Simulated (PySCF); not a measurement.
# Cu²⁺: excitation energies in aug-cc-pwCVDZ-PP with ECP10

Each state of copper is computed at each level; their differences give the excitation energy. How far do the methods differ?

The numbers are computed with PySCF 2.14.0 (unrestricted determinants in a Gaussian basis, no spin-orbit coupling in the energies), except any that are marked as measured or tabulated.

## (1) The atom as given

- Element: copper (Z = 29)
- Basis: aug-cc-pwCVDZ-PP with ECP10MDF (6s6p5d3f, 70 functions)
- Hamiltonian: a scalar-relativistic core potential
- State 1: Cu²⁺: [Ar] 3d8 4p1, one real determinant (an excited configuration)
- State 2: Cu²⁺: [Ar] 3d8 4s1, high-spin 4F determinant (an excited configuration)
- Needed too, but not shown: Cu²⁺ [Ar] 3d9 (2D)
- Methods: UHF, LDA, PBE, PBE0, r2SCAN, M06-L, LC-wPBE, B2PLYP, MN15, MP2
- Core shells frozen in the correlated runs: valence: 3s2 3p6; valence and next inner shell: nothing (for Cu²⁺)

Outer shells as boxes (Hund's rule):

Cu2+ [Ar] 3d8 4p1
```
[Ar] core
3d [↑↓][↑↓][↑↓][↑ ][↑ ]
4p [↑ ][  ][  ]
```

Cu2+ [Ar] 3d8 4s1
```
[Ar] core
3d [↑↓][↑↓][↑↓][↑ ][↑ ]
4s [↑ ]
```

The runs were made by one driver on top of PySCF. The scripts below sum up each run's settings (the driver also hands on starting orbitals that pick excited configurations, and frozen orbitals as a list rather than a count), and the logs come from the driver's own runs. The driver starts from symmetry-adapted Hartree-Fock orbitals, holds the occupation by maximum overlap and uses a logarithmic radial grid for functionals, so a plain start would take other cycles.

The integrals over 70 functions and the set-up took 0.24 s of CPU time.

## (2) Cu²⁺ [Ar] 3d8 4p1: the ladder of methods

#### UHF

File input.py:

```python
from pyscf import gto, scf, dft, mp, cc
import basis_set_exchange as bse
txt = bse.get_basis("aug-cc-pwCVDZ-PP", elements=["Cu"], fmt="nwchem", header=False)
cut = txt.index("\nECP")
mol = gto.M(atom="Cu 0 0 0", charge=2, spin=3, symmetry="D2h",
            basis=gto.basis.parse(txt[:cut]),
            ecp={"Cu": gto.basis.parse_ecp(txt[cut:])})
mf = scf.UHF(mol)
mf.irrep_nelec = {'Ag': (3, 1), 'B1g': (1, 1), 'B2g': (1, 1), 'B3g': (1, 1), 'B1u': (1, 1), 'B2u': (2, 1), 'B3u': (1, 1)}
mf.kernel()
```

Log:

```text
damping factor = 0
level_shift factor = 0
DIIS = <class 'pyscf.scf.diis.CDIIS'>
diis_start_cycle = 1
diis_space = 10
diis_damp = 0
SCF conv_tol = 1e-09
SCF conv_tol_grad = None
number electrons alpha = 10  beta = 7
cycle= 1 E= -194.816448741209  delta_E= -0.00845  |g|= 0.0336  |ddm|= 0.0817
cycle= 2 E= -194.816580574154  delta_E= -0.000132  |g|= 0.00457  |ddm|= 0.0161
cycle= 3 E= -194.816584730897  delta_E= -4.16e-06  |g|= 0.00108  |ddm|= 0.00459
cycle= 4 E= -194.816585015495  delta_E= -2.85e-07  |g|= 0.000387  |ddm|= 0.00199
cycle= 5 E= -194.816585125141  delta_E= -1.1e-07  |g|= 6.81e-05  |ddm|= 0.000867
cycle= 6 E= -194.81658512796  delta_E= -2.82e-09  |g|= 9.02e-06  |ddm|= 0.00026
cycle= 7 E= -194.816585128001  delta_E= -4.1e-11  |g|= 1.36e-06  |ddm|= 2.35e-05
converged SCF energy = -194.816585128001  <S^2> = 3.7520033  2S+1 = 4.0010015
```

CPU time 0.45 s on a shared host, the integrals not counted.

The occupied shells:

```
shell  electrons  mean orbital energy (eV)  spread (eV)  rms radius (bohr)
 3s α          1                   -181.72            0              0.759
 3s β          1                   -174.97            0              0.759
 3p α          3                   -132.77        0.009              0.799
 3p β          3                   -124.76        0.465              0.799
 3d α          5                   -51.194        1.839              0.955
 3d β          3                   -48.231        0.344              0.955
 4p α          1                   -21.119            0               2.88
```

⟨S²⟩ = 3.752, ⟨L²⟩ = 14.02.

⟨L²⟩ = 14.02 against 20 for a pure G term, so this real determinant mixes terms. Energies and moments cover only the electrons outside the core potential.

#### LDA

Changes to input.py:

```diff
@@ -7,3 +7,3 @@
             ecp={"Cu": gto.basis.parse_ecp(txt[cut:])})
-mf = scf.UHF(mol)
+mf = dft.UKS(mol, xc="LDA,VWN")
 mf.irrep_nelec = {'Ag': (3, 1), 'B1g': (1, 1), 'B2g': (1, 1), 'B3g': (1, 1), 'B1u': (1, 1), 'B2u': (2, 1), 'B3u': (1, 1)}
```

Log:

```text
damping factor = 0
level_shift factor = 0
DIIS = <class 'pyscf.scf.diis.CDIIS'>
diis_start_cycle = 1
diis_space = 10
diis_damp = 0
SCF conv_tol = 1e-09
SCF conv_tol_grad = None
number electrons alpha = 10  beta = 7
XC functionals = LDA,VWN
    P. A. M. Dirac.,  Math. Proc. Cambridge Philos. Soc. 26, 376 (1930)
    F. Bloch.,  Z. Phys. 57, 545 (1929)
    S. H. Vosko, L. Wilk, and M. Nusair.,  Can. J. Phys. 58, 1200 (1980)
cycle= 1 E= -195.270197258695  delta_E= -0.0162  |g|= 0.182  |ddm|=  1.6
cycle= 2 E= -195.265592195822  delta_E= 0.00461  |g|= 0.278  |ddm|= 0.695
cycle= 3 E= -195.274971284178  delta_E= -0.00938  |g|= 0.0122  |ddm|= 0.362
cycle= 4 E= -195.274993897526  delta_E= -2.26e-05  |g|= 0.000271  |ddm|= 0.025
cycle= 5 E= -195.2749939085  delta_E= -1.1e-08  |g|= 7.54e-06  |ddm|= 0.000498
cycle= 6 E= -195.274993908513  delta_E= -1.34e-11  |g|= 1.19e-06  |ddm|= 3.1e-05
converged SCF energy = -195.274993908513  <S^2> = 3.7504553  2S+1 = 4.0002276
```

It used 0.38 s of CPU time after the integrals (shared host).

#### PBE

Changes to input.py:

```diff
@@ -7,3 +7,3 @@
             ecp={"Cu": gto.basis.parse_ecp(txt[cut:])})
-mf = dft.UKS(mol, xc="LDA,VWN")
+mf = dft.UKS(mol, xc="PBE")
 mf.irrep_nelec = {'Ag': (3, 1), 'B1g': (1, 1), 'B2g': (1, 1), 'B3g': (1, 1), 'B1u': (1, 1), 'B2u': (2, 1), 'B3u': (1, 1)}
```

Log:

```text
damping factor = 0
level_shift factor = 0
DIIS = <class 'pyscf.scf.diis.CDIIS'>
diis_start_cycle = 1
diis_space = 10
diis_damp = 0
SCF conv_tol = 1e-09
SCF conv_tol_grad = None
number electrons alpha = 10  beta = 7
XC functionals = PBE
    J. P. Perdew, K. Burke, and M. Ernzerhof.,  Phys. Rev. Lett. 77, 3865 (1996)
    J. P. Perdew, K. Burke, and M. Ernzerhof.,  Phys. Rev. Lett. 78, 1396 (1997)
    J. P. Perdew, K. Burke, and M. Ernzerhof.,  Phys. Rev. Lett. 77, 3865 (1996)
    J. P. Perdew, K. Burke, and M. Ernzerhof.,  Phys. Rev. Lett. 78, 1396 (1997)
cycle= 1 E= -195.690780381699  delta_E= -0.0159  |g|= 0.059  |ddm|= 1.23
cycle= 2 E= -195.690342662096  delta_E= 0.000438  |g|= 0.093  |ddm|= 0.311
cycle= 3 E= -195.691431203708  delta_E= -0.00109  |g|= 0.00698  |ddm|= 0.122
cycle= 4 E= -195.691439432888  delta_E= -8.23e-06  |g|= 0.000254  |ddm|= 0.0152
cycle= 5 E= -195.691439443766  delta_E= -1.09e-08  |g|= 1.52e-05  |ddm|= 0.000698
cycle= 6 E= -195.691439443813  delta_E= -4.67e-11  |g|= 1.11e-06  |ddm|= 3.67e-05
converged SCF energy = -195.691439443813  <S^2> = 3.7503595  2S+1 = 4.0001797
```

CPU time 0.64 s on a shared host, the integrals not counted.

#### PBE0

Changes to input.py:

```diff
@@ -7,3 +7,3 @@
             ecp={"Cu": gto.basis.parse_ecp(txt[cut:])})
-mf = dft.UKS(mol, xc="PBE")
+mf = dft.UKS(mol, xc="PBE0")
 mf.irrep_nelec = {'Ag': (3, 1), 'B1g': (1, 1), 'B2g': (1, 1), 'B3g': (1, 1), 'B1u': (1, 1), 'B2u': (2, 1), 'B3u': (1, 1)}
```

Log:

```text
damping factor = 0
level_shift factor = 0
DIIS = <class 'pyscf.scf.diis.CDIIS'>
diis_start_cycle = 1
diis_space = 10
diis_damp = 0
SCF conv_tol = 1e-09
SCF conv_tol_grad = None
number electrons alpha = 10  beta = 7
XC functionals = PBE0
    C. Adamo and V. Barone.,  J. Chem. Phys. 110, 6158 (1999)
    M. Ernzerhof and G. E. Scuseria.,  J. Chem. Phys. 110, 5029 (1999)
cycle= 1 E= -195.664575706921  delta_E= -0.0101  |g|= 0.0246  |ddm|= 0.912
cycle= 2 E= -195.664620834973  delta_E= -4.51e-05  |g|= 0.0277  |ddm|= 0.177
cycle= 3 E= -195.664715748079  delta_E= -9.49e-05  |g|= 0.00118  |ddm|= 0.0418
cycle= 4 E= -195.664716147491  delta_E= -3.99e-07  |g|= 0.000409  |ddm|= 0.00293
cycle= 5 E= -195.664716179546  delta_E= -3.21e-08  |g|= 2.28e-05  |ddm|= 0.000973
cycle= 6 E= -195.664716179708  delta_E= -1.62e-10  |g|= 1.77e-06  |ddm|= 7.36e-05
converged SCF energy = -195.664716179708  <S^2> = 3.750629  2S+1 = 4.0003145
```

CPU time 0.77 s on a shared host, the integrals not counted.

#### r2SCAN

Changes to input.py:

```diff
@@ -7,3 +7,3 @@
             ecp={"Cu": gto.basis.parse_ecp(txt[cut:])})
-mf = dft.UKS(mol, xc="PBE0")
+mf = dft.UKS(mol, xc="R2SCAN")
 mf.irrep_nelec = {'Ag': (3, 1), 'B1g': (1, 1), 'B2g': (1, 1), 'B3g': (1, 1), 'B1u': (1, 1), 'B2u': (2, 1), 'B3u': (1, 1)}
```

Log:

```text
damping factor = 0
level_shift factor = 0
DIIS = <class 'pyscf.scf.diis.CDIIS'>
diis_start_cycle = 1
diis_space = 10
diis_damp = 0
SCF conv_tol = 1e-09
SCF conv_tol_grad = None
number electrons alpha = 10  beta = 7
XC functionals = R2SCAN
    J. W. Furness, A. D. Kaplan, J. Ning, J. P. Perdew, and J. Sun.,  J. Phys. Chem. Lett. 11, 8208-8215 (2020)
    J. W. Furness, A. D. Kaplan, J. Ning, J. P. Perdew, and J. Sun.,  J. Phys. Chem. Lett. 11, 9248-9248 (2020)
    J. W. Furness, A. D. Kaplan, J. Ning, J. P. Perdew, and J. Sun.,  J. Phys. Chem. Lett. 11, 8208-8215 (2020)
    J. W. Furness, A. D. Kaplan, J. Ning, J. P. Perdew, and J. Sun.,  J. Phys. Chem. Lett. 11, 9248-9248 (2020)
cycle= 1 E= -195.630035363982  delta_E= -0.00957  |g|= 0.0487  |ddm|= 0.869
cycle= 2 E= -195.629895486544  delta_E= 0.00014  |g|= 0.0671  |ddm|= 0.236
cycle= 3 E= -195.630457820614  delta_E= -0.000562  |g|= 0.00284  |ddm|= 0.0975
cycle= 4 E= -195.630459609392  delta_E= -1.79e-06  |g|= 0.000597  |ddm|= 0.0134
cycle= 5 E= -195.630459673325  delta_E= -6.39e-08  |g|= 2.23e-05  |ddm|= 0.00126
cycle= 6 E= -195.630459673475  delta_E= -1.5e-10  |g|= 1.34e-06  |ddm|= 0.000163
converged SCF energy = -195.630459673475  <S^2> = 3.7509182  2S+1 = 4.0004591
```

CPU time 1.4 s on a shared host, the integrals not counted.

#### M06-L

Changes to input.py:

```diff
@@ -7,3 +7,3 @@
             ecp={"Cu": gto.basis.parse_ecp(txt[cut:])})
-mf = dft.UKS(mol, xc="R2SCAN")
+mf = dft.UKS(mol, xc="M06L")
 mf.irrep_nelec = {'Ag': (3, 1), 'B1g': (1, 1), 'B2g': (1, 1), 'B3g': (1, 1), 'B1u': (1, 1), 'B2u': (2, 1), 'B3u': (1, 1)}
```

Log:

```text
damping factor = 0
level_shift factor = 0
DIIS = <class 'pyscf.scf.diis.CDIIS'>
diis_start_cycle = 1
diis_space = 10
diis_damp = 0
SCF conv_tol = 1e-09
SCF conv_tol_grad = None
number electrons alpha = 10  beta = 7
XC functionals = M06L
    Y. Zhao and D. G. Truhlar.,  J. Chem. Phys. 125, 194101 (2006)
    Y. Zhao and D. G. Truhlar.,  J. Chem. Phys. 125, 194101 (2006)
    Y. Zhao and D. G. Truhlar.,  Theor. Chem. Acc. 120, 215 (2008)
cycle= 1 E= -195.756220152918  delta_E= -0.00852  |g|= 0.0154  |ddm|= 0.916
cycle= 2 E= -195.756284845598  delta_E= -6.47e-05  |g|= 0.00418  |ddm|= 0.0592
cycle= 3 E= -195.756285045678  delta_E= -2e-07  |g|= 0.00536  |ddm|= 0.019
cycle= 4 E= -195.756288559719  delta_E= -3.51e-06  |g|= 0.000375  |ddm|= 0.00699
cycle= 5 E= -195.756288584152  delta_E= -2.44e-08  |g|= 7.9e-06  |ddm|= 0.000787
cycle= 6 E= -195.756288584183  delta_E= -3.1e-11  |g|= 8.12e-07  |ddm|= 3.39e-05
converged SCF energy = -195.756288584183  <S^2> = 3.7510909  2S+1 = 4.0005454
```

CPU time 1.3 s on a shared host, the integrals not counted.

#### LC-wPBE

Changes to input.py:

```diff
@@ -7,3 +7,3 @@
             ecp={"Cu": gto.basis.parse_ecp(txt[cut:])})
-mf = dft.UKS(mol, xc="M06L")
+mf = dft.UKS(mol, xc="LC_WPBE")
 mf.irrep_nelec = {'Ag': (3, 1), 'B1g': (1, 1), 'B2g': (1, 1), 'B3g': (1, 1), 'B1u': (1, 1), 'B2u': (2, 1), 'B3u': (1, 1)}
```

Log:

```text
damping factor = 0
level_shift factor = 0
DIIS = <class 'pyscf.scf.diis.CDIIS'>
diis_start_cycle = 1
diis_space = 10
diis_damp = 0
SCF conv_tol = 1e-09
SCF conv_tol_grad = None
number electrons alpha = 10  beta = 7
XC functionals = LC_WPBE
    O. A. Vydrov and G. E. Scuseria.,  J. Chem. Phys. 125, 234109 (2006)
cycle= 1 E= -195.726023619586  delta_E= -0.016  |g|= 0.0297  |ddm|= 1.19
cycle= 2 E= -195.726293299434  delta_E= -0.00027  |g|= 0.023  |ddm|= 0.261
cycle= 3 E= -195.726367976074  delta_E= -7.47e-05  |g|= 0.00577  |ddm|= 0.0374
cycle= 4 E= -195.726379220271  delta_E= -1.12e-05  |g|= 0.000988  |ddm|= 0.016
cycle= 5 E= -195.726379997597  delta_E= -7.77e-07  |g|= 9.04e-05  |ddm|= 0.00584
cycle= 6 E= -195.726380005984  delta_E= -8.39e-09  |g|= 1.28e-05  |ddm|= 0.00126
cycle= 7 E= -195.726380006243  delta_E= -2.59e-10  |g|= 1.88e-06  |ddm|= 4.08e-05
converged SCF energy = -195.726380006243  <S^2> = 3.7503935  2S+1 = 4.0001967
```

CPU time 1.3 s on a shared host, the integrals not counted.

#### B2PLYP

Changes to input.py:

```diff
@@ -7,3 +7,3 @@
             ecp={"Cu": gto.basis.parse_ecp(txt[cut:])})
-mf = dft.UKS(mol, xc="LC_WPBE")
+mf = dft.UKS(mol, xc="0.53*HF + 0.47*B88, 0.73*LYP")
 mf.irrep_nelec = {'Ag': (3, 1), 'B1g': (1, 1), 'B2g': (1, 1), 'B3g': (1, 1), 'B1u': (1, 1), 'B2u': (2, 1), 'B3u': (1, 1)}
```

Log:

```text
damping factor = 0
level_shift factor = 0
DIIS = <class 'pyscf.scf.diis.CDIIS'>
diis_start_cycle = 1
diis_space = 10
diis_damp = 0
SCF conv_tol = 1e-09
SCF conv_tol_grad = None
number electrons alpha = 10  beta = 7
XC functionals = 0.53*HF + 0.47*B88, 0.73*LYP
    A. D. Becke.,  Phys. Rev. A 38, 3098 (1988)
    C. Lee, W. Yang, and R. G. Parr.,  Phys. Rev. B 37, 785 (1988)
    B. Miehlich, A. Savin, H. Stoll, and H. Preuss.,  Chem. Phys. Lett. 157, 200 (1989)
cycle= 1 E= -195.392244572195  delta_E= -0.00757  |g|= 0.02  |ddm|= 0.622
cycle= 2 E= -195.392317787995  delta_E= -7.32e-05  |g|= 0.0124  |ddm|= 0.131
cycle= 3 E= -195.392335717931  delta_E= -1.79e-05  |g|= 0.00409  |ddm|= 0.0233
cycle= 4 E= -195.392338059635  delta_E= -2.34e-06  |g|= 0.00032  |ddm|= 0.00737
cycle= 5 E= -195.392338099353  delta_E= -3.97e-08  |g|= 3.82e-05  |ddm|= 0.00112
cycle= 6 E= -195.392338099921  delta_E= -5.68e-10  |g|= 4.02e-06  |ddm|= 0.00015
converged SCF energy = -195.392338099921  <S^2> = 3.7511894  2S+1 = 4.0005947
```

CPU time 0.91 s on a shared host, the integrals not counted.

Script and log cover the SCF part. The PT2 part, added by the driver, -0.30078 hartree before scaling by 0.27, brings the total to -195.473550 hartree.

#### MN15

Changes to input.py:

```diff
@@ -7,3 +7,3 @@
             ecp={"Cu": gto.basis.parse_ecp(txt[cut:])})
-mf = dft.UKS(mol, xc="0.53*HF + 0.47*B88, 0.73*LYP")
+mf = dft.UKS(mol, xc="MN15")
 mf.irrep_nelec = {'Ag': (3, 1), 'B1g': (1, 1), 'B2g': (1, 1), 'B3g': (1, 1), 'B1u': (1, 1), 'B2u': (2, 1), 'B3u': (1, 1)}
```

Log:

```text
damping factor = 0
level_shift factor = 0
DIIS = <class 'pyscf.scf.diis.CDIIS'>
diis_start_cycle = 1
diis_space = 10
diis_damp = 0
SCF conv_tol = 1e-09
SCF conv_tol_grad = None
number electrons alpha = 10  beta = 7
XC functionals = MN15
    H. S. Yu, X. He, S. L. Li, and D. G. Truhlar.,  Chem. Sci. 7, 5032-5051 (2016)
    H. S. Yu, X. He, S. L. Li, and D. G. Truhlar.,  Chem. Sci. 7, 5032-5051 (2016)
cycle= 1 E= -195.876552428217  delta_E= -0.131  |g|= 0.151  |ddm|= 2.43
cycle= 2 E= -195.877310110254  delta_E= -0.000758  |g|= 0.0748  |ddm|= 0.223
cycle= 3 E= -195.877663783507  delta_E= -0.000354  |g|= 0.0372  |ddm|= 0.144
cycle= 4 E= -195.877814617311  delta_E= -0.000151  |g|= 0.000503  |ddm|= 0.0738
cycle= 5 E= -195.877814693278  delta_E= -7.6e-08  |g|= 4.78e-05  |ddm|= 0.00416
cycle= 6 E= -195.877814695307  delta_E= -2.03e-09  |g|= 6.47e-06  |ddm|= 0.000819
cycle= 7 E= -195.877814695338  delta_E= -3.02e-11  |g|= 5.01e-07  |ddm|= 8.5e-05
converged SCF energy = -195.877814695338  <S^2> = 3.7509699  2S+1 = 4.0004849
```

CPU time 1.6 s on a shared host, the integrals not counted.

## (3) Cu²⁺ [Ar] 3d8 4p1, continued

#### MP2 (valence)

Edit input.py of step 2 so:

```diff
@@ -7,4 +7,5 @@
             ecp={"Cu": gto.basis.parse_ecp(txt[cut:])})
-mf = dft.UKS(mol, xc="MN15")
+mf = scf.UHF(mol)
 mf.irrep_nelec = {'Ag': (3, 1), 'B1g': (1, 1), 'B2g': (1, 1), 'B3g': (1, 1), 'B1u': (1, 1), 'B2u': (2, 1), 'B3u': (1, 1)}
 mf.kernel()
+mp.UMP2(mf, frozen=4).kernel()
```

The driver printed no log here.

CPU time 0.12 s on a shared host, the integrals not counted.

With 9 electrons correlated, the MP2 correlation energy is -0.26570 hartree (-0.10316 same spin, -0.16254 opposite spin); the SCS form gives -0.22943. Largest pairs of shells: 3d-3d -0.2486, 3d-4p -0.0171, 4p-4p 0.0000.

#### MP2 (valence and next inner shell)

Changes to input.py:

```diff
@@ -10,2 +10,2 @@
 mf.kernel()
-mp.UMP2(mf, frozen=4).kernel()
+mp.UMP2(mf, frozen=0).kernel()
```

No log was kept for this step.

It used 0.17 s of CPU time after the integrals (shared host).

With 17 electrons correlated, the MP2 correlation energy is -0.60263 hartree (-0.18994 same spin, -0.41269 opposite spin); the SCS form gives -0.55854. Largest pairs of shells: 3d-3d -0.2486, 3p-3d -0.2029, 3p-3p -0.0569, 3s-3d -0.0414, 3s-3p -0.0264.

Radial density 4πr²ρ of Cu²⁺ at UHF, the electrons outside the core potential:

```
r (bohr)   density  spin density
 0.00676  1.48e-05         0.000
  0.0114  4.16e-05         0.000
  0.0191  0.000121         0.000
  0.0322  0.000489         0.000
  0.0541   0.00459         0.001
  0.0911    0.0621         0.014
   0.153     0.624         0.145
   0.258      4.04         0.782
   0.433      16.5         2.131
   0.729      20.2         2.218
    1.23      5.62         0.847
    2.06     0.859         0.511
    3.47     0.249         0.241
    5.84    0.0111         0.011
```

(Part 1 of 2 ends here.)
